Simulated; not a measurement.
# Ti2NO: properties of a relaxed candidate, part 4 of 4

Aim: for this structure of Ti2NO, compute bands, density of states and charges, tighten the relaxation, compute its phonons and get its elastic tensor.

DFT PBE, scalar-relativistic, plane waves, PAW. Earlier steps stand in the parts before.

**7. Elastic constants, atoms relaxed**

Contents of input.yaml:

```yaml
crystal:
  lattice:
    - [1.5118200078, 0.8728496884, 4.9744796002]
    - [-1.5118200078, 0.8728496884, 4.9744796002]
    - [0.0, -1.7456993769, 4.9744796002]
  atoms:
    - { symbol: Ti, position: [0.2404488182, 0.2404488182, 0.2404488182] }
    - { symbol: Ti, position: [0.7595511818, 0.7595511818, 0.7595511818] }
    - { symbol: "N", position: [0.5, 0.5, 0.5] }
    - { symbol: O, position: [0.0, 0.0, 0.0] }
basis:
  ecutwfc: 420
kpoints:
  mp_grid: { grid: [18, 18, 18] }
hamiltonian:
  xc: pbe
scf:
  occupations: { method: fermi_dirac, width: 0.15 }
output:
  forces: true
  stress: true
  eigenvalues: true
elastic:
  mode: relaxed_ion
  amplitude: 0.005
  stencil: two_point
```

The run is started by

```console
$ dft run input.yaml --threads 1 --pin off --max-ram 2560MiB --backend cpu --events-out ev --progress --plain --runs-dir out
```

Log:

```text
Warning: RAYON_NUM_THREADS=1 ignored (pool sized by the plan → 1); use --threads N
band count auto-derived: 24 (N_el = 35.0; filled up to band 18; 22 by the electrons, moments and atoms)
Engine: dft, x86_64-unknown-linux-gnu
Pseudopotentials: kind: paw
Pseudopotential: Ti, paw, valence charge 12, recommended cutoff 420 eV (normal), Ti.paw
Pseudopotential: N, paw, valence charge 5, recommended cutoff 420 eV (normal), N.paw
Pseudopotential: O, paw, valence charge 6, recommended cutoff 420 eV (normal), O.paw
Functional definition: PBE
  parameter kappa = 0.804
  parameter beta = 0.06672455060314922
  exchange = pbe_x(kappa = kappa, mu = beta*pi^2/3)
  correlation = pbe_c(beta = beta)
Crystal: 4 atoms, lattice volume = 39.386 Å³
Basis set: ecut = 420 eV, 779 PW (Γ), exchange–correlation on 72×72×72 points (8 copies of the dense FFT grid, shifted against one another)
Bands: 24, of which v1, the nominal top of the filled ones, is band 18 counted from 1 (17 counted from 0)
Symmetry: 12 space group operations
Space group: R-3m (ITA 166), of the structure as read, at distance tolerance 3.4e-5 Å
k-points: 580 of 5832
Non-local potential: Ti, projectors of the file, l = 0: 3, l = 1: 2, l = 2: 3, l = 3: 1
Non-local potential: N, projectors of the file, l = 0: 2, l = 1: 2, l = 2: 1
Non-local potential: O, projectors of the file, l = 0: 2, l = 1: 2, l = 2: 1
PAW form: soft (Blöchl's): semilocal exchange-correlation on the pseudo side does not see the compensation charge
PAW one-centre angular grid: Ti, 590 points (default); XC on 64 Gauss nodes
PAW one-centre angular grid: N, 110 points (default); XC on 64 Gauss nodes
PAW one-centre angular grid: O, 110 points (default); XC on 64 Gauss nodes
Initial density: superposition of atomic densities (neutral atoms: chi_scale 0, normalization atom), corrected by the library's trained network
Initial wavefunctions: pseudopotential atomic-orbital guess
Functional: x = pbe(κ = 0.804, μ = 0.2195149727645171), c = pbe(β = 0.06672455060314922)
SCF iter   1: F=—  HF=-5956.816358 eV  |F-HF|=—  |Δ(HF+E_count)|=         —  Δρ=4.47e-3  dr2=1.50e-2  ethr=1.77e-3  ⟨swp⟩=4.6  Hψ=54021  notcnv=0
preconditioner: auto → Kerker (q_TF=auto, 2.675 Å⁻¹)  [metal: Δε(μ)=0.002 eV  Ē_g=9.551 eV  σ=0.150 eV  W_gap=0.00  n_scr=16 (ndim 8)  ℏωp=25.8 eV  f_vac=0.000  D(μ)=1.74/eV (n_scr^D=16)]
SCF iter   2: F=—  HF=-5956.814652 eV  |F-HF|=—  |Δ(HF+E_count)|=   1.71e-3  Δρ=2.58e-3  dr2=7.40e-3  ethr=4.29e-5  ⟨swp⟩=1.0  Hψ=18589  notcnv=0
SCF iter   3: F=—  HF=-5956.813089 eV  |F-HF|=—  |Δ(HF+E_count)|=   1.56e-3  Δρ=8.16e-4  dr2=1.10e-3  ethr=2.11e-5  ⟨swp⟩=2.1  Hψ=16551  notcnv=0
SCF iter   4: F=—  HF=-5956.812778 eV  |F-HF|=—  |Δ(HF+E_count)|=   3.11e-4  Δρ=2.84e-4  dr2=3.79e-5  ethr=3.15e-6  ⟨swp⟩=2.0  Hψ=17747  notcnv=0
SCF iter   5: F=—  HF=-5956.812740 eV  |F-HF|=—  |Δ(HF+E_count)|=   3.72e-5  Δρ=5.25e-5  dr2=1.04e-6  ethr=1.08e-7  ⟨swp⟩=2.0  Hψ=18594  notcnv=0
SCF iter   6: F=—  HF=-5956.812739 eV  |F-HF|=—  |Δ(HF+E_count)|=   1.18e-6  Δρ=2.01e-5  dr2=1.23e-7  ethr=2.98e-9  ⟨swp⟩=2.5  Hψ=25991  notcnv=0
SCF iter   7: F=—  HF=-5956.812739 eV  |F-HF|=—  |Δ(HF+E_count)|=   2.38e-9  Δρ=4.90e-6  dr2=8.90e-9  ethr=3.52e-10  ⟨swp⟩=2.0  Hψ=19540  notcnv=0
SCF iter   8: F=—  HF=-5956.812739 eV  |F-HF|=—  |Δ(HF+E_count)|=  5.17e-10  Δρ=1.30e-6  dr2=4.06e-10  ethr=2.54e-11  ⟨swp⟩=2.4  Hψ=20852  notcnv=0
SCF iter   9: F=—  HF=-5956.812739 eV  |F-HF|=—  |Δ(HF+E_count)|=  3.46e-11  Δρ=2.31e-7  dr2=1.03e-11  ethr=1.16e-12  ⟨swp⟩=2.0  Hψ=22890  notcnv=0
SCF iter  10: F=—  HF=-5956.812739 eV  |F-HF|=—  |Δ(HF+E_count)|=  5.46e-12  Δρ=3.61e-8  dr2=3.64e-13  ethr=2.95e-14 (applied; sched 1.00e-12)  ⟨swp⟩=2.7  Hψ=25071  notcnv=0
SCF iter  11: F=-5956.812739 eV  HF=-5956.812739 eV  |F-HF|=1.82e-12  |Δ(HF+E_count)|=    0.00e0  Δρ=8.98e-9  dr2=1.53e-14  ethr=1.00e-12  ⟨swp⟩=4.0  Hψ=41232  notcnv=0
SCF 1 converged in 11 iterations: F = -5956.812739 eV  dr2 = 1.53e-14
Crystal: 4 atoms, lattice volume = 39.189 Å³
Basis set: ecut = 420 eV, 755 PW (Γ), exchange–correlation on 72×72×72 points (8 copies of the dense FFT grid, shifted against one another)
Symmetry: 4 space group operations
k-points: 1550 of 5832
Initial density: handed on by an earlier stage of this run
Initial wavefunctions: pseudopotential atomic-orbital guess (no wavefunctions were taken with the density)
iter 1 solved again at ethr=8.06e-5 eV; its pass at ethr=3.10e-3 eV (dr2=2.82e-2 eV) is discarded
SCF iter   1: F=—  HF=-5956.822237 eV  |F-HF|=—  |Δ(HF+E_count)|=         —  Δρ=1.16e-2  dr2=2.84e-2  ethr=8.06e-5  ⟨swp⟩=1.1  Hψ=184164  notcnv=0
preconditioner: auto → Kerker (q_TF=auto, 2.677 Å⁻¹)  [metal: Δε(μ)=0.000 eV  Ē_g=9.694 eV  σ=0.150 eV  W_gap=0.00  n_scr=16 (ndim 8)  ℏωp=25.9 eV  f_vac=0.000  D(μ)=1.71/eV (n_scr^D=16)]
SCF iter   2: F=—  HF=-5956.813153 eV  |F-HF|=—  |Δ(HF+E_count)|=   9.08e-3  Δρ=4.94e-3  dr2=5.28e-3  ethr=8.06e-5  ⟨swp⟩=3.0  Hψ=65086  notcnv=0
SCF iter   3: F=—  HF=-5956.811465 eV  |F-HF|=—  |Δ(HF+E_count)|=   1.69e-3  Δρ=7.32e-4  dr2=1.49e-4  ethr=1.51e-5  ⟨swp⟩=2.9  Hψ=71441  notcnv=0
SCF iter   4: F=—  HF=-5956.811469 eV  |F-HF|=—  |Δ(HF+E_count)|=   3.40e-6  Δρ=1.65e-4  dr2=8.69e-6  ethr=4.24e-7  ⟨swp⟩=2.6  Hψ=62384  notcnv=0
SCF iter   5: F=—  HF=-5956.811431 eV  |F-HF|=—  |Δ(HF+E_count)|=   3.79e-5  Δρ=4.36e-5  dr2=6.36e-7  ethr=2.48e-8  ⟨swp⟩=2.3  Hψ=52332  notcnv=0
SCF iter   6: F=—  HF=-5956.811431 eV  |F-HF|=—  |Δ(HF+E_count)|=   3.63e-7  Δρ=1.06e-5  dr2=5.19e-8  ethr=1.82e-9  ⟨swp⟩=2.6  Hψ=57513  notcnv=0
SCF iter   7: F=—  HF=-5956.811431 eV  |F-HF|=—  |Δ(HF+E_count)|=   2.76e-9  Δρ=3.18e-6  dr2=4.95e-9  ethr=1.48e-10  ⟨swp⟩=2.9  Hψ=72514  notcnv=0
SCF iter   8: F=—  HF=-5956.811431 eV  |F-HF|=—  |Δ(HF+E_count)|=  6.25e-10  Δρ=1.03e-6  dr2=1.09e-9  ethr=1.41e-11  ⟨swp⟩=2.0  Hψ=50405  notcnv=0
SCF iter   9: F=—  HF=-5956.811431 eV  |F-HF|=—  |Δ(HF+E_count)|=  2.16e-10  Δρ=3.20e-7  dr2=1.27e-10  ethr=3.11e-12  ⟨swp⟩=2.1  Hψ=47046  notcnv=0
SCF iter  10: F=—  HF=-5956.811431 eV  |F-HF|=—  |Δ(HF+E_count)|=  2.73e-11  Δρ=1.25e-7  dr2=6.81e-12  ethr=3.61e-13 (applied; sched 1.00e-12)  ⟨swp⟩=2.1  Hψ=48035  notcnv=0
SCF iter  11: F=—  HF=-5956.811431 eV  |F-HF|=—  |Δ(HF+E_count)|=  9.09e-13  Δρ=3.59e-8  dr2=5.54e-13  ethr=1.95e-14 (applied; sched 1.00e-12)  ⟨swp⟩=2.0  Hψ=50763  notcnv=0
SCF iter  12: F=-5956.811431 eV  HF=-5956.811431 eV  |F-HF|=9.09e-13  |Δ(HF+E_count)|=  9.09e-13  Δρ=8.28e-9  dr2=2.47e-14  ethr=1.00e-12  ⟨swp⟩=4.2  Hψ=112156  notcnv=0
SCF 2 converged in 12 iterations: F = -5956.811431 eV  dr2 = 2.47e-14
relax step   1: F+E_penalty+E_count = -5956.81143124 eV  Δ(F+E_penalty+E_count) = +0.000e0 eV  max|allowed force component| = 3.295e-2 eV/Å  Δτ_max = 0.0000 Å  (12 SCF iters, accepted)
Initial wavefunctions: those handed on with the density
iter 1 solved again at ethr=1.56e-7 eV; its pass at ethr=3.10e-3 eV (dr2=5.45e-5 eV) is discarded
SCF iter   1: F=—  HF=-5956.811537 eV  |F-HF|=—  |Δ(HF+E_count)|=         —  Δρ=2.70e-4  dr2=4.79e-5  ethr=1.56e-7  ⟨swp⟩=1.0  Hψ=176965  notcnv=0
preconditioner: auto → Kerker (q_TF=auto, 2.677 Å⁻¹)  [metal: Δε(μ)=0.001 eV  Ē_g=9.634 eV  σ=0.150 eV  W_gap=0.00  n_scr=16 (ndim 8)  ℏωp=25.9 eV  f_vac=0.000  D(μ)=1.73/eV (n_scr^D=16)]
SCF iter   2: F=—  HF=-5956.811499 eV  |F-HF|=—  |Δ(HF+E_count)|=   3.77e-5  Δρ=1.31e-4  dr2=1.67e-5  ethr=1.37e-7  ⟨swp⟩=1.6  Hψ=38345  notcnv=0
SCF iter   3: F=—  HF=-5956.811495 eV  |F-HF|=—  |Δ(HF+E_count)|=   4.09e-6  Δρ=3.79e-5  dr2=2.70e-6  ethr=4.78e-8  ⟨swp⟩=2.0  Hψ=41872  notcnv=0
SCF iter   4: F=—  HF=-5956.811490 eV  |F-HF|=—  |Δ(HF+E_count)|=   5.16e-6  Δρ=1.52e-5  dr2=1.15e-7  ethr=7.73e-9  ⟨swp⟩=2.0  Hψ=46583  notcnv=0
SCF iter   5: F=—  HF=-5956.811490 eV  |F-HF|=—  |Δ(HF+E_count)|=   2.07e-8  Δρ=4.43e-6  dr2=8.85e-9  ethr=3.27e-10  ⟨swp⟩=2.1  Hψ=54580  notcnv=0
SCF iter   6: F=—  HF=-5956.811490 eV  |F-HF|=—  |Δ(HF+E_count)|=  7.68e-10  Δρ=1.27e-6  dr2=5.91e-10  ethr=2.53e-11  ⟨swp⟩=2.3  Hψ=57142  notcnv=0
SCF iter   7: F=—  HF=-5956.811490 eV  |F-HF|=—  |Δ(HF+E_count)|=  4.64e-11  Δρ=2.76e-7  dr2=2.29e-11  ethr=1.69e-12  ⟨swp⟩=2.0  Hψ=52224  notcnv=0
SCF iter   8: F=—  HF=-5956.811490 eV  |F-HF|=—  |Δ(HF+E_count)|=  2.73e-12  Δρ=7.29e-8  dr2=1.56e-12  ethr=6.53e-14 (applied; sched 1.00e-12)  ⟨swp⟩=2.2  Hψ=55669  notcnv=0
SCF iter   9: F=-5956.811490 eV  HF=-5956.811490 eV  |F-HF|=9.09e-13  |Δ(HF+E_count)|=  9.09e-13  Δρ=1.76e-8  dr2=7.17e-14  ethr=1.00e-12  ⟨swp⟩=2.8  Hψ=132288  notcnv=0
SCF 3 converged in 9 iterations: F = -5956.811490 eV  dr2 = 7.17e-14
relax step   2: F+E_penalty+E_count = -5956.81148991 eV  Δ(F+E_penalty+E_count) = -5.867e-5 eV  max|allowed force component| = 1.253e-2 eV/Å  Δτ_max = 0.0011 Å  (9 SCF iters, accepted)
SCF iter   1: F=—  HF=-5956.811545 eV  |F-HF|=—  |Δ(HF+E_count)|=         —  Δρ=1.69e-4  dr2=1.15e-5  ethr=9.51e-7  ⟨swp⟩=8.2  Hψ=135227  notcnv=0
preconditioner: auto → Kerker (q_TF=auto, 2.677 Å⁻¹)  [metal: Δε(μ)=0.002 eV  Ē_g=9.634 eV  σ=0.150 eV  W_gap=0.00  n_scr=16 (ndim 8)  ℏωp=25.9 eV  f_vac=0.000  D(μ)=1.73/eV (n_scr^D=16)]
SCF iter   2: F=—  HF=-5956.811508 eV  |F-HF|=—  |Δ(HF+E_count)|=   3.74e-5  Δρ=9.00e-5  dr2=4.15e-6  ethr=3.28e-8  ⟨swp⟩=1.0  Hψ=49601  notcnv=0
SCF iter   3: F=—  HF=-5956.811507 eV  |F-HF|=—  |Δ(HF+E_count)|=   1.08e-6  Δρ=1.79e-5  dr2=4.36e-7  ethr=1.19e-8  ⟨swp⟩=2.2  Hψ=45339  notcnv=0
SCF iter   4: F=—  HF=-5956.811506 eV  |F-HF|=—  |Δ(HF+E_count)|=   3.03e-7  Δρ=7.35e-6  dr2=4.43e-8  ethr=1.25e-9  ⟨swp⟩=2.2  Hψ=46420  notcnv=0
SCF iter   5: F=—  HF=-5956.811506 eV  |F-HF|=—  |Δ(HF+E_count)|=   1.11e-8  Δρ=2.59e-6  dr2=4.32e-9  ethr=1.27e-10  ⟨swp⟩=2.0  Hψ=48844  notcnv=0
SCF iter   6: F=—  HF=-5956.811506 eV  |F-HF|=—  |Δ(HF+E_count)|=  7.87e-10  Δρ=8.77e-7  dr2=3.15e-10  ethr=1.24e-11  ⟨swp⟩=2.0  Hψ=49372  notcnv=0
SCF iter   7: F=—  HF=-5956.811506 eV  |F-HF|=—  |Δ(HF+E_count)|=  4.09e-11  Δρ=1.76e-7  dr2=1.00e-11  ethr=9.01e-13 (applied; sched 1.00e-12)  ⟨swp⟩=2.0  Hψ=52235  notcnv=0
SCF iter   8: F=—  HF=-5956.811506 eV  |F-HF|=—  |Δ(HF+E_count)|=    0.00e0  Δρ=4.38e-8  dr2=5.82e-13  ethr=2.86e-14 (applied; sched 1.00e-12)  ⟨swp⟩=2.7  Hψ=64670  notcnv=0
SCF iter   9: F=-5956.811506 eV  HF=-5956.811506 eV  |F-HF|=1.82e-12  |Δ(HF+E_count)|=  1.82e-12  Δρ=1.12e-8  dr2=3.75e-14  ethr=1.00e-12  ⟨swp⟩=4.0  Hψ=111113  notcnv=0
SCF 4 converged in 9 iterations: F = -5956.811506 eV  dr2 = 3.75e-14
relax step   3: F+E_penalty+E_count = -5956.81150635 eV  Δ(F+E_penalty+E_count) = -1.644e-5 eV  max|allowed force component| = 3.768e-3 eV/Å  Δτ_max = 0.0010 Å  (9 SCF iters, accepted)
[... from here on, the SCF cycles and remarks between the steps are left out ...]
relax step   4: F+E_penalty+E_count = -5956.81150796 eV  Δ(F+E_penalty+E_count) = -1.611e-6 eV  max|allowed force component| = 7.979e-5 eV/Å  Δτ_max = 0.0004 Å  (8 SCF iters, accepted)
relax step   5: F+E_penalty+E_count = -5956.81150796 eV  Δ(F+E_penalty+E_count) = -7.221e-10 eV  max|allowed force component| = 1.230e-6 eV/Å  Δτ_max = 0.0000 Å  (11 SCF iters, accepted)
relax step   1: F+E_penalty+E_count = -5956.81145726 eV  Δ(F+E_penalty+E_count) = +0.000e0 eV  max|allowed force component| = 3.197e-2 eV/Å  Δτ_max = 0.0000 Å  (12 SCF iters, accepted)
relax step   2: F+E_penalty+E_count = -5956.81153334 eV  Δ(F+E_penalty+E_count) = -7.608e-5 eV  max|allowed force component| = 2.549e-3 eV/Å  Δτ_max = 0.0021 Å  (10 SCF iters, accepted)
relax step   3: F+E_penalty+E_count = -5956.81153377 eV  Δ(F+E_penalty+E_count) = -4.249e-7 eV  max|allowed force component| = 1.183e-5 eV/Å  Δτ_max = 0.0002 Å  (8 SCF iters, accepted)
relax step   1: F+E_penalty+E_count = -5956.81155089 eV  Δ(F+E_penalty+E_count) = +0.000e0 eV  max|allowed force component| = 3.752e-2 eV/Å  Δτ_max = 0.0000 Å  (12 SCF iters, accepted)
relax step   2: F+E_penalty+E_count = -5956.81160339 eV  Δ(F+E_penalty+E_count) = -5.250e-5 eV  max|allowed force component| = 9.451e-3 eV/Å  Δτ_max = 0.0011 Å  (9 SCF iters, accepted)
relax step   3: F+E_penalty+E_count = -5956.81160696 eV  Δ(F+E_penalty+E_count) = -3.570e-6 eV  max|allowed force component| = 3.342e-5 eV/Å  Δτ_max = 0.0004 Å  (9 SCF iters, accepted)
relax step   1: F+E_penalty+E_count = -5956.81157563 eV  Δ(F+E_penalty+E_count) = +0.000e0 eV  max|allowed force component| = 3.646e-2 eV/Å  Δτ_max = 0.0000 Å  (12 SCF iters, accepted)
relax step   2: F+E_penalty+E_count = -5956.81162930 eV  Δ(F+E_penalty+E_count) = -5.367e-5 eV  max|allowed force component| = 3.102e-4 eV/Å  Δτ_max = 0.0015 Å  (10 SCF iters, accepted)
SCF iter   1: F=—  HF=-5956.811669 eV  |F-HF|=—  |Δ(HF+E_count)|=         —  Δρ=2.99e-6  dr2=6.25e-9  ethr=2.11e-10  ⟨swp⟩=8.1  Hψ=73018  notcnv=0
SCF iter   2: F=—  HF=-5956.811629 eV  |F-HF|=—  |Δ(HF+E_count)|=   3.98e-5  Δρ=1.70e-6  dr2=2.94e-9  ethr=1.79e-11  ⟨swp⟩=2.0  Hψ=27394  notcnv=0
SCF iter   3: F=—  HF=-5956.811629 eV  |F-HF|=—  |Δ(HF+E_count)|=  6.70e-10  Δρ=7.39e-7  dr2=2.57e-10  ethr=8.40e-12  ⟨swp⟩=2.0  Hψ=17265  notcnv=0
SCF iter   4: F=—  HF=-5956.811629 eV  |F-HF|=—  |Δ(HF+E_count)|=  4.91e-11  Δρ=2.92e-7  dr2=1.09e-10  ethr=7.33e-13 (applied; sched 1.00e-12)  ⟨swp⟩=2.0  Hψ=18850  notcnv=0
SCF iter   5: F=—  HF=-5956.811629 eV  |F-HF|=—  |Δ(HF+E_count)|=  2.55e-11  Δρ=1.12e-7  dr2=4.02e-12  ethr=3.12e-13 (applied; sched 1.00e-12)  ⟨swp⟩=2.0  Hψ=17639  notcnv=0
SCF iter   6: F=—  HF=-5956.811629 eV  |F-HF|=—  |Δ(HF+E_count)|=  9.09e-13  Δρ=2.97e-8  dr2=3.37e-13  ethr=1.15e-14 (applied; sched 1.00e-12)  ⟨swp⟩=2.0  Hψ=19451  notcnv=0
SCF iter   7: F=-5956.811629 eV  HF=-5956.811629 eV  |F-HF|=1.82e-12  |Δ(HF+E_count)|=  1.82e-12  Δρ=9.82e-9  dr2=2.75e-14  ethr=1.00e-12  ⟨swp⟩=4.0  Hψ=41092  notcnv=0
SCF 18 converged in 7 iterations: F = -5956.811629 eV  dr2 = 2.75e-14
relax step   3: F+E_penalty+E_count = -5956.81162930 eV  Δ(F+E_penalty+E_count) = -3.865e-9 eV  max|allowed force component| = 1.065e-6 eV/Å  Δτ_max = 0.0000 Å  (7 SCF iters, accepted)
iter 1 solved again at ethr=1.00e-12 eV; its pass at ethr=3.10e-3 eV (dr2=4.60e-11 eV) is discarded
SCF iter   1: F=—  HF=-5956.811669 eV  |F-HF|=—  |Δ(HF+E_count)|=         —  Δρ=7.41e-7  dr2=4.95e-11  ethr=1.00e-12  ⟨swp⟩=2.5  Hψ=78460  notcnv=0
SCF iter   2: F=—  HF=-5956.811629 eV  |F-HF|=—  |Δ(HF+E_count)|=   3.98e-5  Δρ=3.46e-7  dr2=1.27e-11  ethr=1.41e-13 (applied; sched 1.00e-12)  ⟨swp⟩=3.0  Hψ=30728  notcnv=0
SCF iter   3: F=—  HF=-5956.811629 eV  |F-HF|=—  |Δ(HF+E_count)|=  4.55e-12  Δρ=2.34e-7  dr2=4.96e-12  ethr=3.63e-14 (applied; sched 1.00e-12)  ⟨swp⟩=1.2  Hψ=14043  notcnv=0
SCF iter   4: F=—  HF=-5956.811629 eV  |F-HF|=—  |Δ(HF+E_count)|=  3.64e-12  Δρ=1.47e-7  dr2=1.90e-12  ethr=1.42e-14 (applied; sched 1.00e-12)  ⟨swp⟩=1.0  Hψ=13921  notcnv=0
SCF iter   5: F=—  HF=-5956.811629 eV  |F-HF|=—  |Δ(HF+E_count)|=  1.82e-12  Δρ=9.15e-8  dr2=7.30e-13  ethr=5.42e-15 (applied; sched 1.00e-12)  ⟨swp⟩=1.0  Hψ=13923  notcnv=0
SCF iter   6: F=—  HF=-5956.811629 eV  |F-HF|=—  |Δ(HF+E_count)|=  9.09e-13  Δρ=6.06e-8  dr2=3.44e-13  ethr=2.09e-15 (applied; sched 1.00e-12)  ⟨swp⟩=1.0  Hψ=13920  notcnv=0
SCF iter   7: F=—  HF=-5956.811629 eV  |F-HF|=—  |Δ(HF+E_count)|=    0.00e0  Δρ=5.38e-8  dr2=2.67e-13  ethr=9.84e-16 (applied; sched 1.00e-12)  ⟨swp⟩=1.0  Hψ=13920  notcnv=0
iter 8 did not close the SCF: its close was put off for the readings that it lacked (scf_convergence_deferred on its scf_iter line)
SCF iter   8: F=-5956.811629 eV  HF=-5956.811629 eV  |F-HF|=1.82e-12  |Δ(HF+E_count)|=  1.82e-12  Δρ=1.07e-8  dr2=1.20e-14  ethr=7.64e-16 (applied; sched 1.00e-12)  ⟨swp⟩=2.0  Hψ=18153  notcnv=0
iter 9 did not close the SCF: its close was put off for the readings that it lacked (scf_convergence_deferred on its scf_iter line)
SCF iter   9: F=-5956.811629 eV  HF=-5956.811629 eV  |F-HF|=9.09e-13  |Δ(HF+E_count)|=    0.00e0  Δρ=1.09e-8  dr2=1.15e-14  ethr=2.86e-16 (applied; sched 1.00e-12)  ⟨swp⟩=1.0  Hψ=13920  notcnv=0
iter 10 did not close the SCF: its close was put off for the readings that it lacked (scf_convergence_deferred on its scf_iter line)
SCF iter  10: F=-5956.811629 eV  HF=-5956.811629 eV  |F-HF|=2.73e-12  |Δ(HF+E_count)|=  9.09e-13  Δρ=3.58e-10  dr2=4.94e-17  ethr=2.86e-16 (applied; sched 1.00e-12)  ⟨swp⟩=1.0  Hψ=13920  notcnv=0
iter 11 did not close the SCF: its close was put off for the readings that it lacked (scf_convergence_deferred on its scf_iter line)
SCF iter  11: F=-5956.811629 eV  HF=-5956.811629 eV  |F-HF|=1.82e-12  |Δ(HF+E_count)|=  9.09e-13  Δρ=2.47e-10  dr2=4.88e-17  ethr=2.86e-16 (applied; sched 1.00e-12)  ⟨swp⟩=1.0  Hψ=13920  notcnv=0
SCF iter  12: F=-5956.811629 eV  HF=-5956.811629 eV  |F-HF|=0.00e0  |Δ(HF+E_count)|=  9.09e-13  Δρ=8.39e-11  dr2=3.49e-18  ethr=1.00e-12  ⟨swp⟩=1.4  Hψ=30494  notcnv=0
SCF 19 converged in 12 iterations: F = -5956.811629 eV  dr2 = 3.49e-18
Crystal: 4 atoms, lattice volume = 39.385 Å³
iter 1 solved again at ethr=2.38e-5 eV; its pass at ethr=3.10e-3 eV (dr2=8.32e-3 eV) is discarded
SCF iter   1: F=—  HF=-5956.815838 eV  |F-HF|=—  |Δ(HF+E_count)|=         —  Δρ=6.33e-3  dr2=8.32e-3  ethr=2.38e-5  ⟨swp⟩=1.8  Hψ=186289  notcnv=0
preconditioner: auto → Kerker (q_TF=auto, 2.675 Å⁻¹)  [metal: Δε(μ)=0.000 eV  Ē_g=9.602 eV  σ=0.150 eV  W_gap=0.00  n_scr=16 (ndim 8)  ℏωp=25.8 eV  f_vac=0.000  D(μ)=1.74/eV (n_scr^D=16)]
SCF iter   2: F=—  HF=-5956.813269 eV  |F-HF|=—  |Δ(HF+E_count)|=   2.57e-3  Δρ=3.28e-3  dr2=2.62e-3  ethr=2.38e-5  ⟨swp⟩=1.0  Hψ=37200  notcnv=0
SCF iter   3: F=—  HF=-5956.812233 eV  |F-HF|=—  |Δ(HF+E_count)|=   1.04e-3  Δρ=4.01e-4  dr2=4.63e-5  ethr=7.49e-6  ⟨swp⟩=2.0  Hψ=64363  notcnv=0
SCF iter   4: F=—  HF=-5956.812194 eV  |F-HF|=—  |Δ(HF+E_count)|=   3.86e-5  Δρ=9.38e-5  dr2=2.22e-6  ethr=1.32e-7  ⟨swp⟩=1.7  Hψ=45295  notcnv=0
Step cancelled. What follows is not a result of the run: it is the report of the last solve that finished, which converged after 12 SCF iterations.
Free energy (F): -5956.811629 eV
Harris-Foulkes:  -5956.811629 eV  (|F-HF|=0.00e0)
Internal energy: -5956.681188 eV  (E = F + TS)
E sigma→0 (E₀):  -5956.746409 eV
Entropy (-TS):   -0.130441 eV (-32.610 meV/atom)
Fermi energy:    16.764207 eV
--- Per-component energies (eV) ---
  E_band       = -203.923765
  E_kinetic    = 858.213747
  E_local      = -1769.366600  (includes V_loc(G=0)·N_el)
  E_nonlocal   = 108.662989
  E_hartree    = 707.384490
  E_xc         = -332.487857
  E_vxc        = -419.594426  (∫ρ·V_xc dr)
  E_paw        = -2380.686716  (= ΣΔE_a)
  E_vpaw       = -396.611271  (= ΣTr[D̂ρ^β])
  E_aug_tail   = 0.002816  (compensation charges beyond the density's cutoff)
  E_ewald      = -3148.404057
  E_smearing   = -0.130441  (= −TS)
  E_closure    = -0.000000  (closes the sum)
  Σ components = -5956.811629   (vs F -5956.811629, Δ=0.00e0)
--- Forces (eV/Å), atoms counted from 1 ---
  atom   1  Ti     0.00000000    -0.00000000     0.00000118
  atom   2  Ti    -0.00000000     0.00000000    -0.00000118
  atom   3  N      0.00000000     0.00000000    -0.00000000
  atom   4  O      0.00000000     0.00000000     0.00000000
  max |Σ_I F_I| component: 9.25e-18 eV/Å
--- Stress (GPa, compression-positive) ---
       -0.763563       0.000000       0.000000
        0.000000      -0.763563       0.000000
        0.000000       0.000000      -1.809028
  P = ⅓ Tr σ = -1.1121 GPa (-11.121 kbar)
End of that report.
Error: SIGTERM received: cancelled by the caller after 4 completed SCF iterations
```

It took 21 min on 1 thread of Intel Xeon Platinum 8375C at 2.90GHz (Ice Lake), shared host.

It was stopped at the time limit.

**8. Outcome**

The summary covers parts 1 to 4.

| quantity | value |
| --- | --- |
| gap | none (metal) |
| states at the Fermi level | 1.84 per eV per cell |
| Bader charges | Ti +1.63, N -1.84, O -1.43 e |

There is no gap at this level. Of the projected weight within 0.25 eV of the Fermi level, the largest part is Ti 3d (91 %). Charge transfer between the atoms is strong (Bader charges up to 1.8 e). Spin polarisation is off in the runs that give these values; a magnetic solution could lie lower.
